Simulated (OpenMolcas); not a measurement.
# A workflow on F

Aim: a series of 9 runs (ROHF/def2-TZVPP, CASSCF(7,4)/def2-TZVPP, CASPT2(7,4)/def2-TZVPP, CASPT2[IPEA 0](7,4)/def2-TZVPP, SC-NEVPT2(7,4)/def2-TZVPP, PC-NEVPT2(7,4)/def2-TZVPP, MC-PDFT[tPBE](7,4)/def2-TZVPP, MC-PDFT[ftPBE](7,4)/def2-TZVPP, and more) of F. 

The results are computed with OpenMolcas 26.06.

50 further runs of the same task are left out: 50 set aside as unsound or not needed.

### 1 A single-point energy at ROHF/def2-TZVPP (run 1)

The input, step1.input:

```
* F Hartree-Fock
&GATEWAY
BasLib=$CurrDir
Coord
1
angstrom
F        0.000000       0.000000       0.000000
Basis=def2-TZVPP
Group=NoSym
&SEWARD
&SCF
UHF
Spin=2
PrOrbitals=1
&RASSCF
FileOrb=$Project.UnaOrb
Spin=2
Nactel=1 0 0
Inactive=4
Ras2=1
OutOrbitals=Canonical
OrbListing=Nothing
```

The basis set def2-TZVPP is read from a file made from the Basis Set Exchange's data (not shown).

The run is started by

```bash
$ export MOLCAS_MEM=1860
$ pymolcas step1.input > step1.log
```

Standard output:

```text
--- Start Module: gateway ---
[...]
--- Stop Module: gateway /rc=_RC_ALL_IS_WELL_ ---
[...]
      Basis functions           31
[...]
--- Start Module: scf ---
[...]
       Convergence after   9 Iterations
[...]
::    Total SCF energy                                -99.4117985004
[...]
      Total spin, S                                     0.5018373829
[...]
--- Stop Module: scf /rc=_RC_ALL_IS_WELL_ ---
--- Start Module: rasscf ---
[...]
      Number of active orbitals                  1
[...]
      Spin quantum number                      0.5
[...]
      Active orbitals                            1
[...]
      Number of CSFs                             1
[...]
      Number of root(s) required                 1
[...]
      Convergence after  6 iterations
[...]
      printout of CI-coefficients larger than  0.05 for root  1
      energy=     -99.407167
      conf/sym  1     Coeff  Weight
             1  u   1.00000 1.00000
      Natural orbitals and occupation numbers for root  1
      sym 1:   1.000000
      ************************************************************************************************************************
      *                                                    Final results                                                     *
[...]
::    RASSCF root number  1 Total energy:    -99.40716747
[...]
      Total electronic charge=    9.000000
      Total            charge=   -0.000000
[...]
      Dipole Moment (debye):
      Origin of the operator (angstrom)=    0.0000    0.0000    0.0000
                   X=  3.3967E-16               Y= -3.2337E-16               Z=  4.7668E-16           Total=  6.6870E-16
      Quadrupole Moment (debye*angstrom):
[...]
--- Stop Module: rasscf /rc=_RC_ALL_IS_WELL_ ---
[...]
```

Wall time 2.9 s (1 thread of Intel Xeon Platinum 8259CL at 2.50GHz (Skylake/Cascade Lake), shared host); peak memory 0.37 GiB.

### 2 The F atom: the energy at CASSCF(7,4)/def2-TZVPP (run 2)

The input, step2.input:

```
* F CASSCF

&GATEWAY
  BasLib=$CurrDir
  Coord
  1
  angstrom
  F        0.000000       0.000000       0.000000
  Basis=def2-TZVPP
  Group=NoSym

&SEWARD

&RASSCF
  FileOrb=$CurrDir/step1.RasOrb
  Spin=2
  Nactel=7 0 0
  Inactive=1
  Ras2=4
  OrbListing=Nothing
  OrbAppear=Compact
```

The basis set def2-TZVPP is read from a file made from the Basis Set Exchange's data (not shown).

Run the same way, it converges to -99.40717 Eh (log not shown).

### 3 The F atom: a single-point energy at CASPT2(7,4)/def2-TZVPP (run 3)

The input, step3.inp:

```
>>> EXPORT MOLCAS_PRINT=2

&GATEWAY
 BasLib = $CurrDir
 Coord
 1
 angstrom
 F        0.000000       0.000000       0.000000
 Basis = def2-TZVPP
 Group = NoSym

&SEWARD

&RASSCF
 FileOrb = $CurrDir/step2.RasOrb
 Spin = 2
 Nactel = 7 0 0
 Inactive = 1
 Ras2 = 4
 OrbListing = Nothing
 OrbAppear = Compact

&CASPT2
 IPEA = 0.25
 Imaginary = 0.1
 Frozen = 1
```

The basis set def2-TZVPP is read from a file made from the Basis Set Exchange's data (not shown).

Run the same way, it converges to -99.61281 Eh (log not shown).

Runs 4 to 8 aren't shown in full; the table further down has their settings and results.

### 4 The F atom: a single-point energy at MRCI(7,4)/def2-TZVPP (run 9)

The input, step9.inp:

```
>>> EXPORT MOLCAS_PRINT=2

&GATEWAY
 BasLib
 $CurrDir
 Coord
 1
 angstrom
 F        0.000000       0.000000       0.000000
 Basis
 def2-TZVPP
 Group
 NoSym

&SEWARD

&RASSCF
 FileOrb
 $CurrDir/step2.RasOrb
 Spin
 2
 Nactel
 7 0 0
 Inactive
 1
 Ras2
 4
 OrbListing
 Nothing
 OrbAppear
 Compact

&MOTRA
 LumOrb
 Frozen
 1

&GUGA
 Electrons
 7
 Spin
 2
 Inactive
 0
 Active
 4
 CIAll
 1

&MRCI
 SDCI
```

The basis set def2-TZVPP is read from a file made from the Basis Set Exchange's data (not shown).

The run is started by

```bash
$ export MOLCAS_MEM=1860
$ pymolcas step9.inp > step9.log
```

Standard output (excerpt; [...] marks lines left out):

```text
--- Start Module: gateway ---
[...]
--- Stop Module: gateway /rc=_RC_ALL_IS_WELL_ ---
[...]
      Basis functions           31
[...]
      Number of active orbitals                  4
[...]
      Spin quantum number                      0.5
[...]
      Active orbitals                            4
[...]
      Number of CSFs                             4
[...]
      Number of root(s) required                 1
[...]
 ###    WARNING: Problems in orbital optimization.                           ###
 ###############################################################################
  Warning: In symmetry  1, orbital p=   2 has diagonal density matrix element D(p,p) close to two. (2 - D(p,p))=  4.440892E-16
[...]
      Convergence after  4 iterations
[...]
      printout of CI-coefficients larger than  0.05 for root  1
      energy=     -99.407167
      conf/sym  1111     Coeff  Weight
             1  222u   1.00000 1.00000
      Natural orbitals and occupation numbers for root  1
      sym 1:   2.000000   2.000000   2.000000   1.000000
      ************************************************************************************************************************
      *                                                    Final results                                                     *
[...]
::    RASSCF root number  1 Total energy:    -99.40716747
[...]
      Dipole Moment (debye):
      Origin of the operator (angstrom)=    0.0000    0.0000    0.0000
                   X=  3.3967E-16               Y= -3.2337E-16               Z=  4.7668E-16           Total=  6.6870E-16
      Quadrupole Moment (debye*angstrom):
[...]
      *** WARNING: Default frozen orbitals is overwritten by user input.
      *** Default values:   1
[...]
--- Start Module: guga ---
[...]
--- Stop Module: guga /rc=_RC_ALL_IS_WELL_ ---
--- Start Module: mrci ---
[...]
       (But an ACPF correction will be computed)
       USE THE DEFAULT ACPF G-VALUE GFAC=  0.28571428571428570
[...]
                      CI ENERGY:   -99.61720432
[...]
                ACPF CORRECTION:    -0.00534869
[...]
      Total electronic charge=    9.000000
      Total            charge=    0.000000
[...]
     ACPF CORRECTION:     -0.00534869
[...]
  CI State   1     Total energy:    -99.61720432     QDav:     -0.00756522     QACPF:     -0.00534869
[...]
--- Stop Module: mrci /rc=_RC_ALL_IS_WELL_ ---
[...]
```

Wall time 2.4 s (1 thread of Intel Xeon Platinum 8259CL at 2.50GHz (Skylake/Cascade Lake), shared host); peak memory 0.37 GiB.

### 5 All runs side by side

| run | level | active rule | inactive | energy (Eh) | dipole moment (D) of the reference | wall time |
| --- | --- | --- | --- | --- | --- | --- |
| 1 | ROHF/def2-TZVPP | – | – | -99.407167 | 0.00 | 2.9 s |
| 2 | CASSCF(7,4)/def2-TZVPP | full valence | 1 | -99.407167 | 0.00 | 2.1 s |
| 3 | CASPT2(7,4)/def2-TZVPP | full valence | 1 | -99.612812 | 0.00 | 2.2 s |
| 4 | CASPT2[IPEA 0](7,4)/def2-TZVPP | full valence | 1 | -99.615223 | 0.00 | 2.2 s |
| 5 | SC-NEVPT2(7,4)/def2-TZVPP | full valence | 1 | -99.589716 | 0.00 | 2.3 s |
| 6 | PC-NEVPT2(7,4)/def2-TZVPP | full valence | 1 | -99.590086 | 0.00 | 2.3 s |
| 7 | MC-PDFT[tPBE](7,4)/def2-TZVPP | full valence | 1 | -99.653978 | 0.00 | 2.5 s |
| 8 | MC-PDFT[ftPBE](7,4)/def2-TZVPP | full valence | 1 | -99.684855 | 0.00 | 2.5 s |
| 9 | MRCI(7,4)/def2-TZVPP | full valence | 1 | -99.617204 | 0.00 | 2.4 s |

### 6 Results

| quantity | value |
| --- | --- |
| F atom, run 9: total energy | -99.61720 Eh |
| F atom, run 9: dipole moment (CASSCF density) | 0.00 D |

What this shows: Below the ROHF energy at the same shape and in the same basis (def2-TZVPP): CASSCF(7,4) +0.0 mEh; CASPT2(7,4) -205.6 mEh; CASPT2[IPEA 0](7,4) -208.1 mEh; SC-NEVPT2(7,4) -182.5 mEh; PC-NEVPT2(7,4) -182.9 mEh; MRCI(7,4) -210.0 mEh. Active-space methods hold only the correlation inside their space unless a perturbation or CI step follows. All runs together took 21 s, the longest 2.9 s.
